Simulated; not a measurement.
# An Al vacancy in corundum Al2O3, 119 atoms, charge −3

Aim: the barrier for an atom's jump, from a relaxed start and a climbing-image band; single points by other levels frame it (PBEsol and HSE06).

All numbers are computed with an electronic-structure code (PAW, plane waves).

### 1 The system as built

119 atoms (47 Al, 72 O); a = 9.548 Å, b = 9.548 Å, c = 13.014 Å, α = 90.00°, β = 90.00°, γ = 120.00°. All atoms were shaken off their sites by about 0.02 Å along each axis. Defect site 1: (0.500, 0.500, 0.352).

Steps to follow: (2) PBEsol relaxation at the single k point (¼, ¼, ¼), on 1 × NVIDIA H100 80GB HBM3 with 4 threads of AMD EPYC 7R13; (3) HSE06 single point at the single k point (¼, ¼, ¼), on 1 × NVIDIA H100 80GB HBM3 with 4 threads of AMD EPYC 7R13; (4) PBEsol band at the single k point (¼, ¼, ¼), on 1 × NVIDIA H100 80GB HBM3 with 4 threads of AMD EPYC 7R13; (5) HSE06 single point at the single k point (¼, ¼, ¼), on 1 × NVIDIA H100 80GB HBM3 with 4 threads of AMD EPYC 7R13.

### 2 Relaxation of the positions (PBEsol)

in.yaml

```yaml
crystal:
  lattice:
    - [9.547862, 0.000000, 0.000000]
    - [-4.773931, 8.268691, 0.000000]
    - [0.000000, 0.000000, 13.013576]
  atoms:
    - { symbol: Al, position: [0.332866, 0.164473, 0.187888] }
    - { symbol: Al, position: [0.330146, 0.659841, 0.183925] }
    - { symbol: Al, position: [0.836105, 0.168006, 0.186909] }
    - { symbol: Al, position: [0.831802, 0.668160, 0.187121] }
    - { symbol: Al, position: [0.164131, 0.332395, 0.019980] }
    - { symbol: Al, position: [0.165294, 0.835738, 0.019719] }
    - { symbol: Al, position: [0.669460, 0.333820, 0.017481] }
    - { symbol: Al, position: [0.663003, 0.829587, 0.018508] }
    - { symbol: Al, position: [0.169230, 0.333815, 0.313370] }
    - { symbol: Al, position: [0.168155, 0.833946, 0.312289] }
    - { symbol: Al, position: [0.668885, 0.332194, 0.317663] }
    - { symbol: Al, position: [0.668760, 0.838948, 0.315058] }
    - { symbol: Al, position: [0.167558, 0.331185, 0.518187] }
    - { symbol: Al, position: [0.164477, 0.834061, 0.518083] }
    - { symbol: Al, position: [0.670015, 0.334520, 0.518050] }
    - { symbol: Al, position: [0.665559, 0.832899, 0.518918] }
    - { symbol: Al, position: [0.998468, 0.996746, 0.351342] }
    - { symbol: Al, position: [0.999715, 0.502168, 0.352186] }
    - { symbol: Al, position: [0.503042, 0.996116, 0.353392] }
    - { symbol: Al, position: [0.998834, 0.000404, 0.146509] }
    - { symbol: Al, position: [0.003582, 0.506363, 0.144979] }
    - { symbol: Al, position: [0.499600, 0.002623, 0.146944] }
    - { symbol: Al, position: [0.505894, 0.499568, 0.146418] }
    - { symbol: Al, position: [0.001271, 0.005025, 0.647936] }
    - { symbol: Al, position: [0.997333, 0.497813, 0.650517] }
    - { symbol: Al, position: [0.503312, 0.000168, 0.646168] }
    - { symbol: Al, position: [0.496048, 0.499031, 0.647619] }
    - { symbol: Al, position: [0.998934, 0.998832, 0.850145] }
    - { symbol: Al, position: [0.002025, 0.501186, 0.851757] }
    - { symbol: Al, position: [0.505086, 0.002611, 0.848631] }
    - { symbol: Al, position: [0.499912, 0.498343, 0.853118] }
    - { symbol: Al, position: [0.333127, 0.167640, 0.685826] }
    - { symbol: Al, position: [0.334503, 0.662751, 0.685087] }
    - { symbol: Al, position: [0.834908, 0.166786, 0.684807] }
    - { symbol: Al, position: [0.827174, 0.663473, 0.683693] }
    - { symbol: Al, position: [0.334585, 0.166899, 0.481663] }
    - { symbol: Al, position: [0.334960, 0.668122, 0.481103] }
    - { symbol: Al, position: [0.838478, 0.169941, 0.481527] }
    - { symbol: Al, position: [0.834664, 0.668719, 0.481609] }
    - { symbol: Al, position: [0.334101, 0.168387, 0.981629] }
    - { symbol: Al, position: [0.331942, 0.664188, 0.979797] }
    - { symbol: Al, position: [0.832925, 0.164622, 0.979500] }
    - { symbol: Al, position: [0.833839, 0.664534, 0.982233] }
    - { symbol: Al, position: [0.166189, 0.334038, 0.814875] }
    - { symbol: Al, position: [0.166284, 0.838430, 0.811976] }
    - { symbol: Al, position: [0.666585, 0.333217, 0.815153] }
    - { symbol: Al, position: [0.668044, 0.834224, 0.813791] }
    - { symbol: O, position: [0.152819, 0.998941, 0.251571] }
    - { symbol: O, position: [0.154521, 0.500202, 0.247623] }
    - { symbol: O, position: [0.653590, 0.998190, 0.249597] }
    - { symbol: O, position: [0.652442, 0.499663, 0.250012] }
    - { symbol: O, position: [0.332714, 0.015468, 0.081315] }
    - { symbol: O, position: [0.332301, 0.509775, 0.088259] }
    - { symbol: O, position: [0.832558, 0.014354, 0.087026] }
    - { symbol: O, position: [0.833328, 0.514011, 0.081382] }
    - { symbol: O, position: [0.997795, 0.154240, 0.249397] }
    - { symbol: O, position: [0.995447, 0.654514, 0.249390] }
    - { symbol: O, position: [0.497834, 0.152110, 0.247081] }
    - { symbol: O, position: [0.500016, 0.651881, 0.250104] }
    - { symbol: O, position: [0.348243, 0.347362, 0.252258] }
    - { symbol: O, position: [0.345077, 0.849352, 0.251395] }
    - { symbol: O, position: [0.847430, 0.348423, 0.250160] }
    - { symbol: O, position: [0.846071, 0.848354, 0.250443] }
    - { symbol: O, position: [0.180744, 0.171219, 0.086068] }
    - { symbol: O, position: [0.181111, 0.669015, 0.082593] }
    - { symbol: O, position: [0.678962, 0.166492, 0.082923] }
    - { symbol: O, position: [0.680430, 0.671127, 0.082606] }
    - { symbol: O, position: [0.178652, 0.011746, 0.583951] }
    - { symbol: O, position: [0.182449, 0.517569, 0.582238] }
    - { symbol: O, position: [0.679436, 0.011318, 0.581833] }
    - { symbol: O, position: [0.678379, 0.512767, 0.583600] }
    - { symbol: O, position: [0.164302, 0.174228, 0.417740] }
    - { symbol: O, position: [0.164571, 0.682611, 0.417948] }
    - { symbol: O, position: [0.668956, 0.181986, 0.416028] }
    - { symbol: O, position: [0.664299, 0.685520, 0.418630] }
    - { symbol: O, position: [0.011944, 0.331147, 0.413518] }
    - { symbol: O, position: [0.012803, 0.833058, 0.416017] }
    - { symbol: O, position: [0.515820, 0.333602, 0.418093] }
    - { symbol: O, position: [0.511355, 0.829550, 0.416780] }
    - { symbol: O, position: [0.014260, 0.179239, 0.913878] }
    - { symbol: O, position: [0.010420, 0.680942, 0.917705] }
    - { symbol: O, position: [0.512267, 0.177331, 0.913786] }
    - { symbol: O, position: [0.516674, 0.680919, 0.915618] }
    - { symbol: O, position: [0.000804, 0.348587, 0.750350] }
    - { symbol: O, position: [0.005325, 0.851599, 0.750288] }
    - { symbol: O, position: [0.500950, 0.349627, 0.750940] }
    - { symbol: O, position: [0.502851, 0.851133, 0.747321] }
    - { symbol: O, position: [0.485158, 0.316880, 0.083772] }
    - { symbol: O, position: [0.482626, 0.819006, 0.083422] }
    - { symbol: O, position: [0.991393, 0.321228, 0.081728] }
    - { symbol: O, position: [0.984881, 0.817251, 0.080936] }
    - { symbol: O, position: [0.489475, 0.171055, 0.581238] }
    - { symbol: O, position: [0.487477, 0.665179, 0.584807] }
    - { symbol: O, position: [0.987485, 0.171232, 0.581383] }
    - { symbol: O, position: [0.990577, 0.668353, 0.583166] }
    - { symbol: O, position: [0.331793, 0.319669, 0.583474] }
    - { symbol: O, position: [0.332464, 0.821407, 0.585483] }
    - { symbol: O, position: [0.832213, 0.317955, 0.581582] }
    - { symbol: O, position: [0.831518, 0.817987, 0.584216] }
    - { symbol: O, position: [0.315703, 0.484443, 0.421227] }
    - { symbol: O, position: [0.319101, 0.984809, 0.415481] }
    - { symbol: O, position: [0.819228, 0.481411, 0.417479] }
    - { symbol: O, position: [0.820894, 0.982495, 0.418587] }
    - { symbol: O, position: [0.318785, 0.332881, 0.917199] }
    - { symbol: O, position: [0.318308, 0.832384, 0.918096] }
    - { symbol: O, position: [0.818253, 0.330374, 0.914449] }
    - { symbol: O, position: [0.820173, 0.835111, 0.917552] }
    - { symbol: O, position: [0.349069, 0.997800, 0.749650] }
    - { symbol: O, position: [0.342049, 0.497157, 0.750547] }
    - { symbol: O, position: [0.840988, 0.997118, 0.751624] }
    - { symbol: O, position: [0.852015, 0.505904, 0.751548] }
    - { symbol: O, position: [0.153375, 0.155820, 0.748799] }
    - { symbol: O, position: [0.157027, 0.650741, 0.749696] }
    - { symbol: O, position: [0.653336, 0.153622, 0.750170] }
    - { symbol: O, position: [0.651548, 0.651369, 0.749061] }
    - { symbol: O, position: [0.163406, 0.484780, 0.918078] }
    - { symbol: O, position: [0.167096, 0.984545, 0.917152] }
    - { symbol: O, position: [0.667895, 0.484854, 0.917892] }
    - { symbol: O, position: [0.668417, 0.987307, 0.916879] }
  symmetry: { detect: false }
kpoints:
  mp_grid: { grid: [1, 1, 1], shift: [0.25, 0.25, 0.25] }
hamiltonian:
  xc: pbesol
total_charge: -3
scf:
  occupations: { method: fermi_dirac, width: 0.01 }
relax:
  f_tol: 0.03
  max_steps: 80
  escape_saddle: false
  adjacent_minimum: "off"
output:
  forces: true
  eigenvalues: true
  populations: true
  charged_corrections: { epsilon: 10 }
```

Started as:

```sh
dft run in.yaml --threads 4 --pin off --max-ram 42750MiB --runs-dir r --events-out ev --progress --plain --backend cuda --devices 0, --max-vram 37GiB
```

Further steps of the session: HSE06 single point; The band; Single point with HSE06.

Before running it: what results should come out? Wanted: for each run, top filled to lowest empty.

As calculated:

```
                   level         time  top filled to lowest empty (eV)
      PBEsol, relaxation  6.6 s (GPU)                             6.07
                   HSE06   34 s (GPU)                             8.10
HSE06, at the band's top   37 s (GPU)                             8.28
```

```
                   quantity                             value
                 relaxation  5 recorded steps, 6.04 eV gained
              largest shift                     0.24 Å (Al23)
barrier forwards, backwards                     1.63, 1.63 eV
                       jump                      Al by 2.43 Å
            band iterations                                24
    top less start by HSE06                           1.60 eV
```

Relaxation gains 6.04 eV, with shifts up to 0.24 Å (Al23). The PBEsol barrier is 1.63 eV forwards and 1.63 eV back, about 63 times kT at 300 K, without charge corrections. The cell's size and k points aren't converged for it. The top is a first-order saddle. On the same two geometries HSE06 gives 1.60 eV. At the same k points, PBEsol gives a spacing 2.03 eV smaller than the 8.10 eV of HSE06. In a defect cell this spacing can involve defect levels, so it need not be the gap.
